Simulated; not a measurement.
# BrCl (bromine chloride): wB97X/def2-TZVPPD

Aim: the electronic atomisation energy of BrCl (bromine chloride) at wB97X/def2-TZVPPD, from 3 runs. 

Program for the calculation: unnamed code.

35 further runs of the same task are left out: 35 set aside as unsound or not needed.

**1. Starting point**

BrCl has 2 atoms, charge 0, and is taken as a singlet. SMILES: `ClBr`. Geometry: the measured bond length.

Bond lengths: Cl1–Br2 2.136 Å.

**2. The energy at wB97X/def2-TZVPPD**

input.yaml

```yaml
crystal:
  periodic: [false, false, false]
  atoms:
    - symbol: Cl
      position_ang: [0.000000, 0.000000, 0.000000]
    - symbol: Br
      position_ang: [0.000000, 0.000000, 2.136065]
basis:
  gaussian:
    orbitals: def2-TZVPPD.json
hamiltonian:
  xc: {name: wB97X}
accuracy: high
output: {orbitals: {seedname: orbitals}}
```

The basis set def2-TZVPPD is read from a file made from the Basis Set Exchange's data (not shown).

Run with:

```bash
$ dft run input.yaml --threads 1 --pin off --max-ram 3480MiB --events-out events.jsonl --progress --plain --runs-dir runs
```

The program printed:

```text
Warning: RAYON_NUM_THREADS=1 ignored (pool sized by the plan → 1); use --threads N
Functional definition: wB97X
  name "wB97X"
  parameter omega = 0.3/bohr
  parameter cx = 0.157706
  parameter cx1 = 0.726479
  parameter cx2 = 1.04760
  parameter cx3 = -5.70635
  parameter cx4 = 13.2794
  parameter css1 = -4.33879
  parameter css2 = 18.2308
  parameter css3 = -31.7430
  parameter css4 = 17.2901
  parameter cos1 = 2.37031
  parameter cos2 = -11.3995
  parameter cos3 = 6.58405
  parameter cos4 = -3.78132
  exchange = spin_sum(e_x_unif_sr(omega)*poly(b97_u_x, 1 - cx, cx1, cx2, cx3, cx4)) + cx*exact_x_sr(omega)
      + exact_x_lr(omega)
  correlation = spin_sum(e_c_pw_same_spin*poly(b97_u_same, 1, css1, css2, css3, css4))
      + integral(e_c_pw_opposite_spin*poly(b97_u_opposite, 1, cos1, cos2, cos3, cos4))
1351 factors; integrals over basis functions are off by at most 4.2e-9 eV
315 factors; integrals over basis functions are off by at most 2.6e-9 eV
mean field evaluation 1: about -82569.0866 eV, gradient 1.4e1 eV
mean field evaluation 2: about -82569.3209 eV, gradient 9.9e0 eV
mean field evaluation 4: about -82569.4514 eV, gradient 9.4e-1 eV
mean field evaluation 8: about -82569.4997 eV, gradient 2.2e-2 eV
mean field evaluation 16: about -82569.4997 eV, gradient 7.3e-6 eV
mean field -82569.49975000 eV, -3034.3731481953 hartree, gradient 4.1e-8 eV, S^2 0.000000; 0 other end points of the search recorded, 0 dependent functions left out
reference -82569.49974596 eV, -3034.3731480470 hartree; 26, 26 occupied and 82, 82 virtual orbitals, 1351 factors
Total energy: -82569.49974596 eV, -3034.3731480470 hartree
```

It took 23 s on 1 thread of Arm Neoverse V1, shared host; peak memory 0.42 GiB.

**3. The Br atom**

input.yaml

```yaml
basis:
  gaussian:
    orbitals: def2-TZVPPD.json
crystal:
  periodic: [false, false, false]
  atoms:
    - {symbol: Br, position_ang: [0.000000, 0.000000, 0.000000]}
magnetization:
  spin_polarized: true
  initial_magnetization: 1
hamiltonian:
  xc: {name: wB97X}
accuracy: high
```

The basis set def2-TZVPPD is read from a file made from the Basis Set Exchange's data (not shown).

Run with:

```bash
$ dft run input.yaml --threads 1 --pin off --max-ram 3480MiB --events-out events.jsonl --progress --plain --runs-dir runs
```

The program printed:

```text
Warning: RAYON_NUM_THREADS=1 ignored (pool sized by the plan → 1); use --threads N
Functional definition: wB97X
  name "wB97X"
  parameter omega = 0.3/bohr
  parameter cx = 0.157706
  parameter cx1 = 0.726479
  parameter cx2 = 1.04760
  parameter cx3 = -5.70635
  parameter cx4 = 13.2794
  parameter css1 = -4.33879
  parameter css2 = 18.2308
  parameter css3 = -31.7430
  parameter css4 = 17.2901
  parameter cos1 = 2.37031
  parameter cos2 = -11.3995
  parameter cos3 = 6.58405
  parameter cos4 = -3.78132
  exchange = spin_sum(e_x_unif_sr(omega)*poly(b97_u_x, 1 - cx, cx1, cx2, cx3, cx4)) + cx*exact_x_sr(omega)
      + exact_x_lr(omega)
  correlation = spin_sum(e_c_pw_same_spin*poly(b97_u_same, 1, css1, css2, css3, css4))
      + integral(e_c_pw_opposite_spin*poly(b97_u_opposite, 1, cos1, cos2, cos3, cos4))
543 factors; integrals over basis functions are off by at most 4.1e-9 eV
164 factors; integrals over basis functions are off by at most 1.1e-9 eV
mean field evaluation 1: about -70045.8480 eV, gradient 5.2e0 eV
mean field evaluation 2: about -70045.9335 eV, gradient 2.3e0 eV
mean field evaluation 4: about -70045.9420 eV, gradient 6.9e-1 eV
mean field evaluation 8: about -70045.9462 eV, gradient 1.2e-2 eV
mean field evaluation 16: about -70045.9462 eV, gradient 6.7e-7 eV
mean field -70045.94615432 eV, -2574.1410423237 hartree, gradient 6.8e-8 eV, S^2 0.752776; 0 other end points of the search recorded, 0 dependent functions left out
reference -70045.94615166 eV, -2574.1410422258 hartree; 18, 17 occupied and 39, 40 virtual orbitals, 543 factors
Total energy: -70045.94615166 eV, -2574.1410422258 hartree
```

Run time: 11 s. Hardware: 1 thread of Arm Neoverse V1, shared host; peak memory 0.28 GiB.

**4. The Cl atom, same level**

molecule.yaml

```yaml
crystal:
  periodic: [false, false, false]
  atoms:
    - {symbol: Cl, position_ang: [0.000000, 0.000000, 0.000000]}
basis:
  gaussian:
    orbitals: def2-TZVPPD.json
magnetization:
  spin_polarized: true
  initial_magnetization: 1
accuracy: high
hamiltonian:
  xc: {name: wB97X}
```

The basis set def2-TZVPPD is read from a file made from the Basis Set Exchange's data (not shown).

Run the same way, it converges to -460.14738 Eh (log not shown).

**5. Results**

At wB97X/def2-TZVPPD:

| quantity | value |
| --- | --- |
| molecule: total energy | -3034.37315 Eh |
| molecule: HOMO energy | -10.78 eV |
| molecule: LUMO energy | -1.18 eV |
| molecule: HOMO–LUMO gap | 9.60 eV |
| Br atom: total energy | -2574.14104 Eh |
| Br atom: ⟨S²⟩ | 0.753 |
| Cl atom: total energy | -460.14738 Eh |
| Cl atom: ⟨S²⟩ | 0.754 |
| electronic atomisation energy | 2.305 eV |

**Reading.** Taking the molecule apart into free atoms costs 2.31 eV (222 kJ/mol), before zero-point energy and without spin-orbit coupling.
